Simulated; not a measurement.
**FeAsO3: a trial structure relaxed**

Aim: relax FeAsO3 from this start, hexagonal perovskite (2H) type (P6_3/mmc, No. 194), and see where it ends.

Computed with an electronic-structure code (DFT PBE, scalar-relativistic, plane waves, PAW, unless a step's input says otherwise).

1 further run of the same task is left out (it didn't finish). Runs told in other sessions of the task aren't counted.

### 1 Starting point

Symmetry: P6_3/mmc, No. 194, hexagonal system. The conventional cell has a = 5.304 Å, b = 5.304 Å, c = 4.532 Å, α = 90.00°, β = 90.00°, γ = 120.00°. Fe (site symmetry -6m2) has 12 O at 2.66 to 2.85 Å in its first shell of neighbours. As (site symmetry -3m) is surrounded by 6 O at 1.76 Å. O (site symmetry mm2) is surrounded by 2 As at 1.76 Å.

As a file:

```
Fe As O
1.0
     5.30426    0.00000    0.00000
    -2.65213    4.59362    0.00000
     0.00000    0.00000    4.53170
Fe As O
2 2 6
Direct
  0.33333 0.66667 0.75000
  0.66667 0.33333 0.25000
  0.00000 0.00000 0.50000
  0.00000 0.00000 0.00000
  0.14600 0.29200 0.25000
  0.85400 0.14600 0.75000
  0.85400 0.70800 0.75000
  0.14600 0.85400 0.25000
  0.70800 0.85400 0.25000
  0.29200 0.14600 0.75000
```

### 2 A first look at the start

Contents of input.yaml:

```yaml
crystal:
  lattice:
    - [5.3042575032, 0.0, 0.0]
    - [-2.6521287516, 4.593621746, 0.0]
    - [0.0, 0.0, 4.5317013482]
  atoms:
    - { symbol: Fe, position: [0.3333333333, 0.6666666667, 0.75], spin: 4.0 }
    - { symbol: Fe, position: [0.6666666667, 0.3333333333, 0.25], spin: 4.0 }
    - { symbol: As, position: [0.0, 0.0, 0.5] }
    - { symbol: As, position: [0.0, 0.0, 0.0] }
    - { symbol: O, position: [0.146, 0.2919999999, 0.25] }
    - { symbol: O, position: [0.854, 0.146, 0.75] }
    - { symbol: O, position: [0.854, 0.7080000001, 0.75] }
    - { symbol: O, position: [0.146, 0.854, 0.25] }
    - { symbol: O, position: [0.7080000001, 0.854, 0.25] }
    - { symbol: O, position: [0.2919999999, 0.146, 0.75] }
basis:
  ecutwfc: 420
kpoints:
  mp_grid: { grid: [6, 6, 4] }
hamiltonian:
  xc: pbe
scf:
  occupations: { method: gaussian, width: 0.1 }
  lower_state_search: "off"
output:
  forces: true
  stress: true
  eigenvalues: true
  populations: true
magnetization:
  spin_polarized: true
```

On the command line:

```bash
$ dft run input.yaml --threads 1 --pin off --max-ram 2560MiB --backend cpu --events-out ev --progress --plain --runs-dir out
```

The program printed, shortened:

```text
Warning: RAYON_NUM_THREADS=1 ignored (pool sized by the plan → 1); use --threads N
[...]
Pseudopotentials: kind: paw
Pseudopotential: Fe, paw, valence charge 16, recommended cutoff 420 eV (normal), Fe.paw
Pseudopotential: As, paw, valence charge 15, recommended cutoff 420 eV (normal), As.paw
Pseudopotential: O, paw, valence charge 6, recommended cutoff 420 eV (normal), O.paw
Functional definition: PBE
[...]
Crystal: 10 atoms, lattice volume = 110.418 Å³
Basis set: ecut = 420 eV, 2181 PW (Γ), exchange–correlation on 72×72×64 points (8 copies of the dense FFT grid, shifted against one another)
Bands: 64, of which v1, the nominal top of the filled ones, is band 49 counted from 1 (48 counted from 0)
Symmetry: 24 space group operations
Space group: P63/mmc (ITA 194), of the structure as read, at distance tolerance 4.8e-5 Å
Magnetic group: BNS 194.263 (UNI 1493), of the structure as read, at distance tolerance 4.8e-5 Å
k-points: 21 of 144
[...]
Starting moments: Σ|m| = 8 μB on 2 of 10 sites
[...]
SCF iter   1: F=—  HF=-22082.044344 eV  |F-HF|=—  |Δ(HF+E_count)|=         —  Δρ=4.26e-1 (↑9.00e-2 ↓4.26e-1)  dr2=3.05e2  dr2_m=3.35e1  M=1.000 μB ∫|m|=1.150 μB  β_m=0.30  ethr=3.10e-3  ⟨swp⟩=5.0  Hψ=9695  notcnv=0  defer=23
[...]
spin=Collinear: Kerker preconditioning applied to the charge; magnetization (m = ρ↑ − ρ↓) channel mixes plain (no charge-response kernel on spin).
[...]
SCF converged after 15 iterations
Magnetization: 6.7836 μB (52.3918 up, 45.6082 down)
Absolute magnetization: 6.7937 μB (∫|ρ↑−ρ↓|, with the PAW one-centre terms)
Spin contamination: 0.0361 ħ² per cell (⟨S²⟩ above its minimum at these occupations)
[...]
Free energy (F): -22062.059251 eV
[...]
E sigma→0 (E₀):  -22062.045478 eV
Entropy (-TS):   -0.027544 eV (-2.754 meV/atom)
Fermi energy:    12.699262 eV
[...]
--- Forces (eV/Å), atoms counted from 1 ---
  atom   1  Fe    -0.00000000     0.00000000     0.00000000
  atom   2  Fe    -0.00000000    -0.00000000     0.00000000
  atom   3  As     0.00000000    -0.00000000     0.00000000
  atom   4  As     0.00000000    -0.00000000     0.00000000
  atom   5  O      0.00000000     4.08772428     0.00000000
  atom   6  O     -3.54007307     2.04386214     0.00000000
  atom   7  O      0.00000000    -4.08772428     0.00000000
  atom   8  O      3.54007307    -2.04386214     0.00000000
[...]
--- Stress (GPa, compression-positive) ---
       24.166488       0.000000       0.000000
        0.000000      24.166488       0.000000
        0.000000       0.000000      63.877443
  P = ⅓ Tr σ = 37.4035 GPa (374.035 kbar)
--- Band table (eV; the first three rows and the last of 42) ---
[...]
--- Löwdin populations: 10 sites ---
  site symbol       q [e]    m [muB]
     0     Fe     15.1984     3.3187
     1     Fe     15.1984     3.3187
     2     As     13.0844     0.0034
     3     As     13.0844     0.0034
     4      O      6.7840     0.0250
     5      O      6.7840     0.0250
     6      O      6.7840     0.0250
     7      O      6.7840     0.0250
     8      O      6.7840     0.0250
     9      O      6.7840     0.0250
  spilling = 0.007452 (of n_electrons = 98.000000)
```

It took 37 s on 1 thread of Arm Neoverse V1, shared host; peak memory 0.53 GiB.

Per atom:

```csv
atom,moment in the atom's sphere (μB),Löwdin electrons
Fe1,3.11,15.20
Fe2,3.11,15.20
As3,0.00,13.08
As4,0.00,13.08
O5,0.02,6.78
O6,0.02,6.78
O7,0.02,6.78
O8,0.02,6.78
O9,0.02,6.78
O10,0.02,6.78
```

The Löwdin counts miss 0.73 of the 98 electrons, which the atomic orbitals do not span, so they are no charges.

From the probe: pressure 37.4 GPa, largest force 4.09 eV/Å, gap on this mesh none (metal). Stress or forces are large, so a loose relaxation on a coarse mesh comes first.

### 3 A loose first relaxation

input.yaml: that of step 2 with these lines changed.

```diff
@@ -6,4 +6,4 @@
   atoms:
-    - { symbol: Fe, position: [0.3333333333, 0.6666666667, 0.75], spin: 4.0 }
-    - { symbol: Fe, position: [0.6666666667, 0.3333333333, 0.25], spin: 4.0 }
+    - { symbol: Fe, position: [0.3333333333, 0.6666666667, 0.75], spin: 3.42 }
+    - { symbol: Fe, position: [0.6666666667, 0.3333333333, 0.25], spin: 3.42 }
     - { symbol: As, position: [0.0, 0.0, 0.5] }
@@ -32 +32,6 @@
   spin_polarized: true
+relax:
+  adjacent_minimum: "off"
+  f_tol: 0.04
+  max_steps: 70
+  cell: { stress_tol: 0.4 }
```

On the command line:

```bash
$ dft run input.yaml --threads 1 --pin off --max-ram 2560MiB --backend cpu --events-out ev --progress --plain --runs-dir out
```

The program printed:

```text
Warning: RAYON_NUM_THREADS=1 ignored (pool sized by the plan → 1); use --threads N
Engine: dft, aarch64-unknown-linux-gnu
[... 5 set-up lines as earlier in the session ...]
  parameter kappa = 0.804
  parameter beta = 0.06672455060314922
  exchange = pbe_x(kappa = kappa, mu = beta*pi^2/3)
  correlation = pbe_c(beta = beta)
Crystal: 10 atoms, lattice volume = 110.418 Å³
Basis set: ecut = 420 eV, 2181 PW (Γ), exchange–correlation on 72×72×64 points (8 copies of the dense FFT grid, shifted against one another)
Bands: 63, of which v1, the nominal top of the filled ones, is band 49 counted from 1 (48 counted from 0)
[... 2 set-up lines as earlier in the session ...]
Magnetic group: BNS 194.263 (UNI 1493), of the structure as read, at distance tolerance 4.8e-5 Å
k-points: 21 of 144
Non-local potential: Fe, projectors of the file, l = 0: 3, l = 1: 2, l = 2: 3, l = 3: 1
Non-local potential: As, projectors of the file, l = 0: 2, l = 1: 2, l = 2: 3, l = 3: 1
Non-local potential: O, projectors of the file, l = 0: 2, l = 1: 2, l = 2: 1
PAW form: soft (Blöchl's): semilocal exchange-correlation on the pseudo side does not see the compensation charge
PAW one-centre angular grid: Fe, 590 points (default); XC on 64 Gauss nodes
PAW one-centre angular grid: As, 590 points (default); XC on 64 Gauss nodes
PAW one-centre angular grid: O, 110 points (default); XC on 64 Gauss nodes
Initial density: superposition of atomic densities (chi_scale 0.1, normalization cell, long waves kept (reshape's long-wave potential 0.10 eV rms))
Starting moments: Σ|m| = 6.84 μB on 2 of 10 sites
Initial wavefunctions: pseudopotential atomic-orbital guess
Functional: x = pbe(κ = 0.804, μ = 0.2195149727645171), c = pbe(β = 0.06672455060314922)
SCF iter   1: F=—  HF=-22084.153125 eV  |F-HF|=—  |Δ(HF+E_count)|=         —  Δρ=4.06e-1 (↑1.11e-1 ↓4.06e-1)  dr2=3.16e2  dr2_m=2.52e1  M=0.738 μB ∫|m|=0.883 μB  β_m=0.30  ethr=3.10e-3  ⟨swp⟩=5.1  Hψ=9492  notcnv=0  defer=14
preconditioner: auto → Kerker (q_TF=auto, 2.675 Å⁻¹)  [metal: Δε(μ)=0.003 eV  Ē_g=13.118 eV  σ=0.100 eV  W_gap=0.02  n_scr=26 (ndim 8)  ℏωp=27.8 eV  f_vac=0.000  D(μ)=11.54/eV (n_scr^D=150)]
spin=Collinear: Kerker preconditioning applied to the charge; magnetization (m = ρ↑ − ρ↓) channel mixes plain (no charge-response kernel on spin).
SCF iter   2: F=—  HF=-22067.911011 eV  |F-HF|=—  |Δ(HF+E_count)|=    1.62e1  Δρ=1.41e-1 (↑9.20e-2 ↓1.41e-1)  dr2=3.38e1  dr2_m=1.53e0  M=8.915 μB ∫|m|=9.017 μB  β_m=0.30  ethr=3.10e-3  ⟨swp⟩=4.0  Hψ=6319  notcnv=0  defer=272
Mixer restart at iter 2: flushing history
spin-set hold released at iteration 2 (the charge has settled, or the pull on large starting moments outlasts its swing): the magnetisation degrees of freedom join the quasi-Newton model from the next iteration; the mixer history was flushed
SCF iter   3: F=—  HF=-22062.306248 eV  |F-HF|=—  |Δ(HF+E_count)|=    5.60e0  Δρ=5.29e-2 (↑2.98e-2 ↓5.29e-2)  dr2=5.03e0  dr2_m=5.61e-1  M=6.135 μB ∫|m|=6.188 μB  β_m=0.30  ethr=3.10e-3  ⟨swp⟩=3.3  Hψ=6186  notcnv=0  defer=182
SCF iter   4: F=—  HF=-22061.860298 eV  |F-HF|=—  |Δ(HF+E_count)|=   4.46e-1  Δρ=3.93e-2 (↑2.38e-2 ↓3.93e-2)  dr2=2.10e0  dr2_m=3.37e-1  M=6.407 μB ∫|m|=6.451 μB  β_m=0.64  ethr=3.10e-3  ⟨swp⟩=2.1  Hψ=3348  notcnv=0  defer=223
SCF iter   5: F=—  HF=-22062.033297 eV  |F-HF|=—  |Δ(HF+E_count)|=   1.73e-1  Δρ=1.18e-2 (↑5.89e-3 ↓1.18e-2)  dr2=1.51e-1  dr2_m=2.47e-2  M=6.781 μB ∫|m|=6.792 μB  β_m=0.67  ethr=2.14e-3  ⟨swp⟩=3.1  Hψ=5152  notcnv=0  defer=216
SCF iter   6: F=—  HF=-22062.067025 eV  |F-HF|=—  |Δ(HF+E_count)|=   3.37e-2  Δρ=9.49e-3 (↑4.24e-3 ↓9.49e-3)  dr2=1.14e-1  dr2_m=1.19e-2  M=6.825 μB ∫|m|=6.837 μB  β_m=0.83  ethr=1.54e-4  ⟨swp⟩=2.5  Hψ=4405  notcnv=0  defer=219
SCF iter   7: F=—  HF=-22062.059622 eV  |F-HF|=—  |Δ(HF+E_count)|=   7.40e-3  Δρ=2.73e-3 (↑1.22e-3 ↓2.73e-3)  dr2=6.03e-3  dr2_m=2.29e-3  M=6.775 μB ∫|m|=6.785 μB  β_m=0.70  ethr=1.16e-4  ⟨swp⟩=2.3  Hψ=3803  notcnv=0  defer=219
SCF iter   8: F=—  HF=-22062.058855 eV  |F-HF|=—  |Δ(HF+E_count)|=   7.67e-4  Δρ=1.19e-3 (↑7.29e-4 ↓1.19e-3)  dr2=1.57e-3  dr2_m=4.29e-4  M=6.778 μB ∫|m|=6.788 μB  β_m=0.85  ethr=6.16e-6  ⟨swp⟩=2.1  Hψ=4456  notcnv=0  defer=219
SCF iter   9: F=—  HF=-22062.059344 eV  |F-HF|=—  |Δ(HF+E_count)|=   4.89e-4  Δρ=4.87e-4 (↑1.92e-4 ↓4.87e-4)  dr2=2.16e-4  dr2_m=8.33e-5  M=6.782 μB ∫|m|=6.792 μB  β_m=0.73  ethr=1.61e-6  ⟨swp⟩=2.0  Hψ=4358  notcnv=0  defer=219
SCF iter  10: F=—  HF=-22062.059236 eV  |F-HF|=—  |Δ(HF+E_count)|=   1.08e-4  Δρ=3.96e-4 (↑9.80e-5 ↓3.96e-4)  dr2=1.00e-4  dr2_m=4.42e-5  M=6.782 μB ∫|m|=6.792 μB  β_m=0.87  ethr=2.21e-7  ⟨swp⟩=2.0  Hψ=3883  notcnv=0  defer=219
SCF iter  11: F=—  HF=-22062.059259 eV  |F-HF|=—  |Δ(HF+E_count)|=   2.34e-5  Δρ=1.25e-4 (↑3.47e-5 ↓1.25e-4)  dr2=1.04e-5  dr2_m=3.41e-6  M=6.784 μB ∫|m|=6.794 μB  β_m=0.93  ethr=1.02e-7  ⟨swp⟩=2.0  Hψ=3518  notcnv=0  defer=219
SCF iter  12: F=—  HF=-22062.059250 eV  |F-HF|=—  |Δ(HF+E_count)|=   9.33e-6  Δρ=2.47e-5 (↑1.24e-5 ↓2.47e-5)  dr2=1.39e-6  dr2_m=7.61e-8  M=6.784 μB ∫|m|=6.794 μB  β_m=0.97  ethr=1.06e-8  ⟨swp⟩=2.0  Hψ=4376  notcnv=0  defer=219
SCF iter  13: F=—  HF=-22062.059250 eV  |F-HF|=—  |Δ(HF+E_count)|=   3.09e-7  Δρ=1.04e-5 (↑6.16e-6 ↓1.04e-5)  dr2=2.38e-7  dr2_m=1.22e-8  M=6.784 μB ∫|m|=6.794 μB  β_m=0.98  ethr=1.42e-9  ⟨swp⟩=2.0  Hψ=3414  notcnv=0  defer=219
SCF iter  14: F=-22062.059250 eV  HF=-22062.059251 eV  |F-HF|=7.81e-8  |Δ(HF+E_count)|=   6.51e-8  Δρ=5.01e-6 (↑4.63e-6 ↓5.01e-6)  dr2=9.46e-8  dr2_m=4.74e-10  M=6.784 μB ∫|m|=6.794 μB  ethr=1.02e-10  ⟨swp⟩=11.1  Hψ=11829  notcnv=0
SCF 1 converged in 14 iterations: F = -22062.059250 eV  dr2 = 9.46e-8
relax step   1: F+E_penalty+E_count = -22062.05925046 eV  Δ(F+E_penalty+E_count) = +0.000e0 eV  max|allowed force component| = 4.088e0 eV/Å  Δτ_max = 0.0000 Å  P = +37.403 GPa  Ω = 110.418 Å³  (14 SCF iters, dr2 threshold 1.00e-7 eV, accepted)
[... from here on, the SCF cycles and remarks between the steps are left out ...]
relax step   2: F+E_penalty+E_count = -22064.05555504 eV  Δ(F+E_penalty+E_count) = -1.996e0 eV  max|allowed force component| = 2.450e0 eV/Å  Δτ_max = 0.0211 Å  P = +18.721 GPa  Ω = 116.310 Å³  energy of the carried Pulay correction = -2.353e-2 eV  (11 SCF iters, dr2 threshold 1.00e-6 eV, accepted)
relax step   3: F+E_penalty+E_count = -22065.09900691 eV  Δ(F+E_penalty+E_count) = -1.043e0 eV  max|allowed force component| = 6.998e-1 eV/Å  Δτ_max = 0.0758 Å  P = +6.795 GPa  Ω = 116.299 Å³  energy of the carried Pulay correction = -2.349e-2 eV  (12 SCF iters, dr2 threshold 1.00e-6 eV, accepted)
relax step   4: F+E_penalty+E_count = -22065.20765133 eV  Δ(F+E_penalty+E_count) = -1.086e-1 eV  max|allowed force component| = 9.323e-2 eV/Å  Δτ_max = 0.0081 Å  P = -0.843 GPa  Ω = 121.584 Å³  energy of the carried Pulay correction = -4.358e-2 eV  (12 SCF iters, dr2 threshold 1.00e-6 eV, accepted)
relax step   5: F+E_penalty+E_count = -22065.23231744 eV  Δ(F+E_penalty+E_count) = -2.467e-2 eV  max|allowed force component| = 1.271e-2 eV/Å  Δτ_max = 0.0188 Å  P = +0.103 GPa  Ω = 119.180 Å³  energy of the carried Pulay correction = -3.455e-2 eV  (8 SCF iters, dr2 threshold 1.00e-6 eV, accepted)
relax step   6: F+E_penalty+E_count = -22065.34691622 eV  Δ(F+E_penalty+E_count) = -1.146e-1 eV  max|allowed force component| = 5.517e-3 eV/Å  Δτ_max = 0.0000 Å  P = +1.442 GPa  Ω = 119.180 Å³  stress off target by 3.20e0 GPa  SCF on the basis re-selected at this cell (its energy is not comparable with the rows above)  (9 SCF iters)
relax step   7: F+E_penalty+E_count = -22065.35465770 eV  Δ(F+E_penalty+E_count) = -7.741e-3 eV  max|allowed force component| = 1.313e-2 eV/Å  Δτ_max = 0.0036 Å  P = +0.345 GPa  Ω = 120.367 Å³  energy of the carried Pulay correction = -4.516e-3 eV  (7 SCF iters, dr2 threshold 1.00e-6 eV, accepted)
relax step   8: F+E_penalty+E_count = -22065.35450181 eV  Δ(F+E_penalty+E_count) = +1.559e-4 eV  max|allowed force component| = 3.259e-3 eV/Å  Δτ_max = 0.0017 Å  P = +0.001 GPa  Ω = 120.772 Å³  energy of the carried Pulay correction = -6.046e-3 eV  (6 SCF iters, dr2 threshold 1.00e-6 eV, accepted)
relax step   9: F+E_penalty+E_count = -22065.36081044 eV  Δ(F+E_penalty+E_count) = -6.309e-3 eV  max|allowed force component| = 2.327e-3 eV/Å  Δτ_max = 0.0000 Å  P = +0.010 GPa  Ω = 120.772 Å³  stress off target by 6.09e-2 GPa  SCF on the basis re-selected at this cell (its energy is not comparable with the rows above)  (7 SCF iters)
basis re-selected at this cell: Δ(F+E_penalty+E_count) = -6.309e-3 eV, ΔP = +0.009 GPa vs the last step (what re-selecting the basis moved, of the pressure what is left beyond the Pulay correction that the steps carried, after the strain that the cell walked since its last selection, with what the two solves' SCF thresholds leave and, on support functions, any second-order correction that the steps lacked; it is no measure of the basis error at this ecutwfc). This SCF's stress stands 6.09e-2 GPa from its target on what of the cell is left free (relax.cell.stress_tol is 4.00e-1 GPa) and its largest allowed force component is 2.33e-3 eV/Å (relax.f_tol is 4.00e-2 eV/Å): within both
SCF converged after 7 iterations
Magnetization: 6.7337 μB (52.3669 up, 45.6331 down)
Absolute magnetization: 7.0266 μB (∫|ρ↑−ρ↓|, with the PAW one-centre terms)
Spin contamination: 0.1784 ħ² per cell (⟨S²⟩ above its minimum at these occupations)
Per-site moments (μB) at R_I (Å): [(3.2295288172446948, 1.0773359482018217), (3.2295288172446956, 1.0773359482018214), (-0.023205021536266177, 0.7935143768170567), (-0.023205021536266184, 0.7935143768170568), (0.011011018152517088, 0.7935143768170569), (0.011011018152515881, 0.7935143768170569), (0.011011018152517085, 0.7935143768170567), (0.01101101815251589, 0.7935143768170567), (0.011011018152516086, 0.7935143768170568), (0.011011018152516391, 0.7935143768170568)]
Free energy (F): -22065.360810 eV
Harris-Foulkes:  -22065.360810 eV  (|F-HF|=1.63e-9)
Internal energy: -22065.314675 eV  (E = F + TS)
E sigma→0 (E₀):  -22065.337743 eV
Entropy (-TS):   -0.046135 eV (-4.614 meV/atom)
Fermi energy:    10.626736 eV
--- Per-component energies (eV) ---
  E_band       = -1212.363311
  E_kinetic    = 1937.896076
  E_local      = -11287.716940  (includes V_loc(G=0)·N_el)
  E_nonlocal   = -570.470031
  E_hartree    = 5054.405294
  E_xc         = -823.493421
  E_vxc        = -1009.479644  (∫ρ·V_xc dr)
  E_paw        = -7377.741306  (= ΣΔE_a)
  E_vpaw       = -391.416808  (= ΣTr[D̂ρ^β])
  E_aug_tail   = 0.015497  (compensation charges beyond the density's cutoff)
  E_ewald      = -8998.209844
  E_smearing   = -0.046135  (= −TS)
  E_closure    = -0.000000  (closes the sum)
  Σ components = -22065.360810   (vs F -22065.360810, Δ=0.00e0)
--- Forces (eV/Å), atoms counted from 1 ---
  atom   1  Fe     0.00000000    -0.00000000     0.00000000
  atom   2  Fe     0.00000000     0.00000000     0.00000000
  atom   3  As     0.00000000     0.00000000     0.00000000
  atom   4  As     0.00000000     0.00000000     0.00000000
  atom   5  O     -0.00000000    -0.00232723     0.00000000
  atom   6  O      0.00201544    -0.00116362     0.00000000
  atom   7  O      0.00000000     0.00232723     0.00000000
  atom   8  O     -0.00201544     0.00116362     0.00000000
  atom   9  O      0.00201544     0.00116362     0.00000000
  atom  10  O     -0.00201544    -0.00116362     0.00000000
  max |Σ_I F_I| component: 1.37e-17 eV/Å
--- Stress (GPa, compression-positive) ---
       -0.015413       0.000000       0.000000
        0.000000      -0.015413      -0.000000
        0.000000      -0.000000       0.060858
  P = ⅓ Tr σ = 0.0100 GPa (0.100 kbar)
--- Band table (eV; the first three rows and the last of 42) ---
  k-point 0 ↑: bands = ["-78.3286", "-78.3285", "-44.7960", "-44.7960", "-44.7956", "-44.7956", "-43.6950", "-43.6942", "-28.0376", "-27.9973", "-27.9973", "-27.9158", "-27.9158", "-27.9126", "-27.9126", "-27.8967", "-27.8967", "-27.8593", "-12.5341", "-10.5435", "-9.3358", "-9.3358", "-8.4169", "-8.4169", "-2.7427", "-0.5453", "1.5463", "2.7954", "2.7954", "4.0477", "4.0477", "4.1852", "4.1852", "5.2441", "6.0218", "6.0218", "7.0534", "7.0534", "7.2749", "7.2749", "7.4361", "7.6198", "7.6198", "7.7033", "7.7033", "7.7348", "7.8965", "7.9811", "8.3892", "8.3892", "8.5576", "8.5576", "8.7374", "10.3949", "11.7096", "12.6238", "15.0667", "15.0667", "16.3649", "16.4335", "16.7470", "16.8689", "16.8689"]
[... 3 lines left out ...]
--- Relaxed structure (7 steps of the walk, 7 accepted, 2 SCFs on fresh bases) ---
  F+E_penalty+E_count = -22065.36081044 eV   max|allowed force component| = 2.327e-3 eV/Å   (the final SCF, on the basis selected at the relaxed cell)
  cell:  # Å, volume = 120.7723 Å³
    - [5.221560237876641, 0.0, 0.0]
    - [-2.6107801189383206, 4.522003813391888, 0.0]
    - [0.0, 0.0, 5.114889747549543]
  atoms:
    - { symbol: Fe, position: [0.3333333333333333, 0.6666666666666669, 0.75] }
    - { symbol: Fe, position: [0.666666666666667, 0.33333333333333337, 0.25] }
    - { symbol: As, position: [-6.521445283578586e-19, 1.510549689895656e-19, 0.5] }
    - { symbol: As, position: [-6.521445283578585e-19, 1.5105496898956581e-19, -1.9559231273250094e-127] }
    - { symbol: O, position: [0.1589055445605068, 0.3178110891210136, 0.25] }
    - { symbol: O, position: [0.8410944554394931, 0.1589055445605068, 0.75] }
    - { symbol: O, position: [0.8410944554394932, 0.6821889108789865, 0.75] }
    - { symbol: O, position: [0.15890554456050682, 0.8410944554394933, 0.25] }
    - { symbol: O, position: [0.6821889108789865, 0.8410944554394933, 0.25] }
    - { symbol: O, position: [0.3178110891210136, 0.1589055445605068, 0.75] }
--- Löwdin populations: 10 sites ---
  site symbol       q [e]    m [muB]
     0     Fe     15.0524     3.3816
     1     Fe     15.0524     3.3816
     2     As     13.4186    -0.0455
     3     As     13.4186    -0.0455
     4      O      6.7401     0.0140
     5      O      6.7401     0.0140
     6      O      6.7401     0.0140
     7      O      6.7401     0.0140
     8      O      6.7401     0.0140
     9      O      6.7401     0.0140
  spilling = 0.006301 (of n_electrons = 98.000000)
```

Wall time 4.1 min (1 thread of Arm Neoverse V1, shared host); peak memory 0.56 GiB.

Step by step:

```csv
step,energy from step 1 (eV/cell),largest force component (eV/Å),pressure (GPa),volume (Å³)
1,0.0000,4.0877,37.40,110.42
2,-1.9963,2.4497,18.72,116.31
3,-3.0398,0.6998,6.79,116.30
4,-3.1484,0.0932,-0.84,121.58
5,-3.1731,0.0127,0.10,119.18
6,-3.2877,0.0055,1.44,119.18
7,-3.2954,0.0131,0.34,120.37
8,-3.2953,0.0033,0.00,120.77
9,-3.3016,0.0023,0.01,120.77
```

Step 1 is the start. Steps 6, 9 each repeat the geometry before them on a plane-wave basis chosen anew, so the energy can jump there without any move.

|  | before | after | change |
| --- | --- | --- | --- |
| a (Å) | 5.304 | 5.222 | -1.6 % |
| b (Å) | 5.304 | 5.222 | -1.6 % |
| c (Å) | 4.532 | 5.115 | +12.9 % |
| volume (Å³/atom) | 11.04 | 12.08 | +9.4 % |
| shortest distance (Å) | 1.756 | 1.924 | +9.6 % |
| space group (0.01 Å) | P6_3/mmc | P6_3/mmc | same |


Forces and stress were held to the start's 24 operations: a distortion of lower symmetry was not tested.

Per atom:

```csv
atom,moment in the atom's sphere (μB),Löwdin electrons
Fe1,3.23,15.05
Fe2,3.23,15.05
As3,-0.02,13.42
As4,-0.02,13.42
O5,0.01,6.74
O6,0.01,6.74
O7,0.01,6.74
O8,0.01,6.74
O9,0.01,6.74
O10,0.01,6.74
```

The Löwdin counts miss 0.62 of the 98 electrons, which the atomic orbitals do not span, so they are no charges.

[end of part 1 of 2]
